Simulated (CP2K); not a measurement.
# A workflow on C2H6BNO− (SMILES [BH2-]NC(C)=O), part 2 of 3

CP2K 2026.2. Earlier steps stand in the parts before.

**4. Singlet [C2H6BNO]2−: a geometry optimisation at GFN0-xTB (run 3)**

molecule.xyz reads:

```xyz
11

B      5.880470     8.176375     8.303392
N      6.250193     7.135366     7.453788
C      7.246241     7.145291     6.468562
C      7.379397     5.873073     5.678977
O      7.947971     8.201302     6.207632
H      5.021131     8.004412     9.103186
H      6.393534     9.243988     8.270913
H      5.785523     6.245176     7.517033
H      8.236549     5.955577     5.007297
H      6.483291     5.669649     5.074643
H      7.533950     5.011312     6.341422
```

molecule.inp reads:

```
&GLOBAL
   PROJECT_NAME molecule
   RUN_TYPE GEO_OPT
   PRINT_LEVEL LOW
&END GLOBAL

&FORCE_EVAL
   METHOD Quickstep
   &DFT
      CHARGE -2
      MULTIPLICITY 1
      &QS
         METHOD XTB
         EPS_DEFAULT 1.0E-10
         &XTB
            GFN_TYPE 0
            CHECK_ATOMIC_CHARGES F
         &END XTB
      &END QS
      &POISSON
         PERIODIC NONE
         POISSON_SOLVER ANALYTIC
      &END POISSON
      &SCF
         SCF_GUESS ATOMIC
         EPS_SCF 1.0E-06
         MAX_SCF 150
         ADDED_MOS 4
         &DIAGONALIZATION
            ALGORITHM STANDARD
         &END DIAGONALIZATION
         &MIXING
            METHOD DIRECT_P_MIXING
            ALPHA 0.4
         &END MIXING
         &SMEAR ON
            METHOD FERMI_DIRAC
            ELECTRONIC_TEMPERATURE [K] 300
         &END SMEAR
      &END SCF
      ! extra output
      &PRINT
         &MOMENTS
            PERIODIC F
            REFERENCE COM
            MAX_MOMENT 1
         &END MOMENTS
         &MULLIKEN OFF
         &END MULLIKEN
         &HIRSHFELD OFF
         &END HIRSHFELD
      &END PRINT
   &END DFT
   ! structure
   &SUBSYS
      &CELL
         ABC [angstrom] 13.2 14.2 14.1
         PERIODIC NONE
      &END CELL
      &TOPOLOGY
         COORD_FILE_NAME molecule.xyz
         COORD_FILE_FORMAT XYZ
         &CENTER_COORDINATES
         &END CENTER_COORDINATES
      &END TOPOLOGY
   &END SUBSYS
&END FORCE_EVAL

! ionic moves
&MOTION
   &GEO_OPT
      OPTIMIZER LBFGS
      MAX_ITER 100
      MAX_FORCE 4.5E-04
      RMS_FORCE 3.0E-04
   &END GEO_OPT
   ! extra output
   &PRINT
      &TRAJECTORY
         &EACH
            GEO_OPT 1
         &END EACH
      &END TRAJECTORY
      &FORCES ON
         &EACH
            GEO_OPT 1
         &END EACH
      &END FORCES
      &RESTART OFF
      &END RESTART
      &RESTART_HISTORY OFF
      &END RESTART_HISTORY
   &END PRINT
&END MOTION
```

Run with:

```
$ OMP_NUM_THREADS=1 cp2k.psmp molecule.inp > molecule.out
```

The log of the run:

```text
CP2K| version string:                                       CP2K version 2026.2
 CP2K| Input file name                                              molecule.inp

 GLOBAL| Basis set file name                                           BASIS_SET
 GLOBAL| Potential file name                                           POTENTIAL
 GLOBAL| Coordinate file name                                       molecule.xyz
 GLOBAL| Method name                                                        CP2K
 GLOBAL| Project name                                                   molecule
 GLOBAL| Run type                                                        GEO_OPT
 GLOBAL| FFT library                                                       FFTW3
 GLOBAL| Diagonalization library                                       ScaLAPACK
 GLOBAL| Global print level                                                  LOW
 GLOBAL| Total number of message passing processes                             1
 GLOBAL| Number of threads for this process                                    1
 GLOBAL| CPU model name                                                  UNKNOWN

 GENERATE|  Preliminary Number of Bonds generated:                             0
 GENERATE|  Achieved consistency in connectivity generation.

 TOTAL NUMBERS AND MAXIMUM NUMBERS

  Total number of            - Atomic kinds:                                   5
                             - Atoms:                                         11
                             - Shell sets:                                    22
                             - Shells:                                        22
                             - Primitive Cartesian functions:                156
                             - Cartesian basis functions:                     32
                             - Spherical basis functions:                     32

  Maximum angular momentum of the orbital basis functions:                     1
                        added MOs                                         4    0
                        --------------------------------------------------------
                        Smear method:                                FERMI_DIRAC
                        Electronic temperature [K]:                        300.0
                        Electronic temperature [a.u.]:                  9.50E-04
                        Accuracy threshold:                             1.00E-10
                        --------------------------------------------------------
                        No outer SCF

 *******************************************************************************
 ***                     STARTING GEOMETRY OPTIMIZATION                      ***
 ***                                 L-BFGS                                  ***
 *******************************************************************************

 L-BFGS| RUNNING THE L-BFGS-B CODE
 L-BFGS| Machine precision = 2.220D-16

 L-BFGS| N =           33    M =            5
 L-BFGS| This problem is unconstrained.

 L-BFGS| At X0         0 variables are exactly at the bounds

 --------------------------
 OPTIMIZATION STEP:      1
 --------------------------
 EEQ| Molecular solver time[s]                                             0.000

 Extrapolation method: initial_guess

 Number of electrons:                                                         30
 Number of occupied orbitals:                                                 15
 Number of molecular orbitals:                                                19

 Number of orbital functions:                                                 32
 Number of independent orbital functions:                                     32

 Diagonalization                       Time:      0.00            -17.6925669968
  Core Hamiltonian energy:                                    -15.69548335529456
  Repulsive potential energy:                                   0.13935157862772
  SRB Correction energy:                                       -0.03356461489188
  Charge equilibration energy:                                 -2.13240255515268
  Dispersion energy:                                           -0.00403266499405
  Electronic entropic energy:                                  -0.00000000000000
  Fermi energy:                                                -0.24088770069122

  Total energy:                                               -17.69256699681358

 TB_DIPOLE| Dipole type                                             non-periodic
 TB_DIPOLE| Ref. Point [Bohr]      13.10719048      13.71324467      12.81374888
 TB_DIPOLE| Moment [a.u.]          -1.27861404      -2.47767168       0.15080012
 TB_DIPOLE| Moment [Debye]         -3.24991241      -6.29761265       0.38329563
 TB_DIPOLE| Derivative [a.u.]       0.00000000       0.00000000       0.00000000
 EEQ| Molecular solver time[s]                                             0.000
 EEQ| Molecular solver time[s]                                             0.000

 ENERGY| Total FORCE_EVAL ( QS ) energy [hartree]            -17.692566996813582

 L-BFGS| At iterate    0    f= -1.76926D+01    |proj g|=  8.83739D-02
 EEQ| Molecular solver time[s]                                             0.000

 Extrapolation method: ASPC

 Number of electrons:                                                         30
 Number of occupied orbitals:                                                 15
 Number of molecular orbitals:                                                19

 Number of orbital functions:                                                 32
 Number of independent orbital functions:                                     32

[... 34 lines left out ...]
  SRB Correction energy:                                       -0.02464448598126
[... 62 lines left out ...]
  SRB Correction energy:                                       -0.02647982530895
[... 62 lines left out ...]
  SRB Correction energy:                                       -0.02847093230491
[... 62 lines left out ...]
  SRB Correction energy:                                       -0.02850114751235
[... 62 lines left out ...]
  SRB Correction energy:                                       -0.01985366724895
[... 41 lines left out ...]
 TB_DIPOLE| Moment [Debye]         -5.45017084      -5.53977878       2.72400243
[... 62 lines left out ...]
 TB_DIPOLE| Moment [Debye]         -5.80935759      -4.99377310       3.42534325
[... 60 lines left out ...]
 OPT| Convergence limit for RMS gradient                            0.0003000000
[... 62 lines left out ...]
 OPT| Convergence limit for RMS gradient                            0.0003000000
[... 62 lines left out ...]
 OPT| Convergence limit for RMS gradient                            0.0003000000
[... 62 lines left out ...]
 OPT| Convergence limit for RMS gradient                            0.0003000000
[... 62 lines left out ...]
 OPT| Convergence limit for RMS gradient                            0.0003000000
[... 62 lines left out ...]
 OPT| Convergence limit for RMS gradient                            0.0003000000
[... 62 lines left out ...]
 OPT| Convergence limit for RMS gradient                            0.0003000000
[... 62 lines left out ...]
 OPT| Convergence limit for RMS gradient                            0.0003000000
[... 62 lines left out ...]
 OPT| Convergence limit for RMS gradient                            0.0003000000
[... 62 lines left out ...]
 OPT| Convergence limit for RMS gradient                            0.0003000000
[... 62 lines left out ...]
 OPT| Convergence limit for RMS gradient                            0.0003000000
[... 58 lines left out ...]
  Total energy:                                               -17.73102311394418
[... 62 lines left out ...]
  Total energy:                                               -17.73121989671057
[... 62 lines left out ...]
  Total energy:                                               -17.73154858841713
[... 70 lines left out ...]
 OPT| RMS gradient is converged                                               NO
[... 62 lines left out ...]
 OPT| RMS gradient is converged                                               NO
[... 62 lines left out ...]
 OPT| RMS gradient is converged                                               NO
[... 62 lines left out ...]
 OPT| RMS gradient is converged                                               NO
[... 62 lines left out ...]
 OPT| RMS gradient is converged                                               NO
[... 62 lines left out ...]
 OPT| RMS gradient is converged                                               NO
[... 62 lines left out ...]
 OPT| RMS gradient is converged                                               NO
[... 62 lines left out ...]
 OPT| RMS gradient is converged                                               NO
[... 62 lines left out ...]
 OPT| RMS gradient is converged                                               NO
[... 62 lines left out ...]
 OPT| RMS gradient is converged                                               NO
[... 62 lines left out ...]
 OPT| RMS gradient is converged                                              YES
[... 62 lines left out ...]
 OPT| RMS gradient is converged                                              YES
[... 62 lines left out ...]
 OPT| RMS gradient is converged                                              YES
[... 62 lines left out ...]
 OPT| RMS gradient is converged                                               NO
[... 62 lines left out ...]
 OPT| RMS gradient is converged                                               NO
[... 62 lines left out ...]
 OPT| RMS gradient is converged                                              YES
[... 62 lines left out ...]
 OPT| RMS gradient is converged                                              YES
[... 62 lines left out ...]
 OPT| RMS gradient is converged                                              YES
[... 62 lines left out ...]
 OPT| RMS gradient is converged                                              YES
[... 62 lines left out ...]
 OPT| RMS gradient is converged                                              YES
[... 62 lines left out ...]
 OPT| RMS gradient is converged                                              YES
[... 14 lines left out ...]
 Number of orbital functions:                                                 32
 Number of independent orbital functions:                                     32

 Diagonalization                       Time:      0.00            -17.7401844766
  Core Hamiltonian energy:                                    -15.71334032073731
  Repulsive potential energy:                                   0.10876055876752
  SRB Correction energy:                                       -0.02775634253909
  Charge equilibration energy:                                 -2.13152330964742
  Dispersion energy:                                           -0.00408140498720
  Electronic entropic energy:                                  -0.00000000000000
  Fermi energy:                                                -0.25748826796393

  Total energy:                                               -17.74018447660442

 TB_DIPOLE| Dipole type                                             non-periodic
 TB_DIPOLE| Ref. Point [Bohr]      12.82302364      13.80113930      12.38327537
 TB_DIPOLE| Moment [a.u.]          -1.23911284      -1.76438564       2.73914232
 TB_DIPOLE| Moment [Debye]         -3.14951039      -4.48462055       6.96220465
 TB_DIPOLE| Derivative [a.u.]       0.00000000       0.00000000       0.00000000
 EEQ| Molecular solver time[s]                                             0.000
 EEQ| Molecular solver time[s]                                             0.000

 ENERGY| Total FORCE_EVAL ( QS ) energy [hartree]            -17.740184476604419

 L-BFGS| At iterate   75    f= -1.77402D+01    |proj g|=  3.86336D-04

 OPT| **************************************************************************
 OPT| Step number                                                             75
 OPT| Optimization method                                                  LBFGS
 OPT| Total energy [hartree]                                      -17.7401844766
 OPT| Effective energy change [hartree]                            -0.0000035961
 OPT| Decrease in energy                                                     YES
 OPT| Used time [s]                                                        0.014
 OPT|
 OPT| Maximum step size                                             0.0027463590
 OPT| Convergence limit for maximum step size                       0.0030000000
 OPT| Maximum step size is converged                                         YES
 OPT|
 OPT| RMS step size                                                 0.0008982323
 OPT| Convergence limit for RMS step size                           0.0015000000
 OPT| RMS step size is converged                                             YES
 OPT|
 OPT| Maximum gradient                                              0.0003863359
 OPT| Convergence limit for maximum gradient                        0.0004500000
 OPT| Maximum gradient is converged                                          YES
 OPT|
 OPT| RMS gradient                                                  0.0001473317
 OPT| Convergence limit for RMS gradient                            0.0003000000
 OPT| RMS gradient is converged                                              YES
 OPT| **************************************************************************
 OPT| Estimated peak process memory after this step [MiB]                    142

 *******************************************************************************
 ***                    GEOMETRY OPTIMIZATION COMPLETED                      ***
 *******************************************************************************

 write_final_structure: Optimization converged, writing XYZ file gladly:
  molecule-FINAL-1_75.xyz

 write_final_structure: Optimization converged, writing CIF file gladly:
  molecule-FINAL-1_75.cif

 write_final_structure: Done!

                    Reevaluating energy at the minimum
 EEQ| Molecular solver time[s]                                             0.000

 Extrapolation method: ASPC

 Number of electrons:                                                         30
 Number of occupied orbitals:                                                 15
 Number of molecular orbitals:                                                19

 Number of orbital functions:                                                 32
 Number of independent orbital functions:                                     32

 Diagonalization                       Time:      0.00            -17.7401844766
  Core Hamiltonian energy:                                    -15.71334032073731
  Repulsive potential energy:                                   0.10876055876752
  SRB Correction energy:                                       -0.02775634253909
  Charge equilibration energy:                                 -2.13152330964742
  Dispersion energy:                                           -0.00408140498720
  Electronic entropic energy:                                  -0.00000000000000
  Fermi energy:                                                -0.25748826796393

  Total energy:                                               -17.74018447660442

 TB_DIPOLE| Dipole type                                             non-periodic
 TB_DIPOLE| Ref. Point [Bohr]      12.82302364      13.80113930      12.38327537
 TB_DIPOLE| Moment [a.u.]          -1.23911284      -1.76438564       2.73914232
 TB_DIPOLE| Moment [Debye]         -3.14951039      -4.48462055       6.96220465
 TB_DIPOLE| Derivative [a.u.]       0.00000000       0.00000000       0.00000000

 ENERGY| Total FORCE_EVAL ( QS ) energy [hartree]            -17.740184476604419

 MEMORY| Estimated peak process memory [MiB]                                 142

 -------------------------------------------------------------------------------
 -                                                                             -
 -                                T I M I N G                                  -
 -                                                                             -
 -------------------------------------------------------------------------------
 SUBROUTINE                       CALLS  ASD         SELF TIME        TOTAL TIME
                                MAXIMUM       AVERAGE  MAXIMUM  AVERAGE  MAXIMUM
 CP2K                                 1  1.0    0.004    0.004    1.201    1.201
 cp_geo_opt                           1  2.0    0.000    0.000    1.178    1.178
 geoopt_lbfgs                         1  3.0    0.003    0.003    1.178    1.178
 cp_opt_gopt_step                    75  4.0    0.015    0.015    1.163    1.163
 cp_eval_at                          82  5.0    0.014    0.014    1.136    1.136
 qs_forces                           81  6.0    0.009    0.009    1.109    1.109
 qs_energies                         82  7.0    0.006    0.006    0.895    0.895
 init_scf_run                        82  8.0    0.002    0.002    0.430    0.430
 scf_env_initial_rho_setup           82  9.0    0.002    0.002    0.407    0.407
 wfi_extrapolate                     82 10.0    0.006    0.006    0.403    0.403
 build_gfn0_xtb_matrices            163  8.0    0.295    0.295    0.362    0.362
 dbcsr_multiply_generic             640 12.8    0.023    0.023    0.335    0.335
 cp_dbcsr_sm_fm_multiply            395 11.4    0.005    0.005    0.274    0.274
 cp_dbcsr_plus_fm_fm_t              245 11.0    0.004    0.004    0.220    0.220
 qs_energies_init_hamiltonians       82  8.0    0.001    0.001    0.207    0.207
 -------------------------------------------------------------------------------

 -------------------------------------------------------------------------------
```

Wall time 1.6 s (1 thread of Arm Neoverse N1, shared host); peak memory 0.14 GiB.

Steps, from the record of the run:

```
step  energy from the first frame kept (eV)  largest force (eV/Å)
   1                                 0.0000                3.3838
   5                                -0.3588                1.7176
   9                                -0.6903                0.7872
  13                                -0.7728                0.3185
  17                                -0.8018                0.2864
  21                                -0.8223                0.1286
  25                                -0.8340                0.1311
  29                                -0.8518                0.2153
  33                                -0.8981                1.0746
  37                                -0.9707                0.4813
  41                                -1.0176                0.2775
  45                                -1.0360                0.4441
  49                                -1.0421                0.1387
  53                                -1.0445                0.0583
  57                                -1.0468                0.0533
  61                                -1.0490                0.0463
  65                                -1.0499                0.0277
  69                                -1.0507                0.0276
  73                                -1.0510                0.0160
  76                                -1.0511                0.0201
```

After the run. Bond lengths: B1–N2 1.408 Å, N2–C3 1.479 Å, C3–C4 1.571 Å, C3–O5 1.444 Å, B1–H6 1.207 Å, B1–H7 1.203 Å, N2–H8 1.017 Å, C4–H9 1.107 Å, C4–H10 1.113 Å, C4–H11 1.106 Å. Some angles: B1–N2–C3 123.7°, N2–C3–C4 107.9°, N2–C3–O5 111.2°, C4–C3–O5 108.0°, B1–N2–H8 120.0°, C3–N2–H8 116.3°, N2–B1–H6 121.0°, N2–B1–H7 122.6°, C3–C4–H9 108.5°, C3–C4–H10 116.5°.

[end of part 2 of 3]
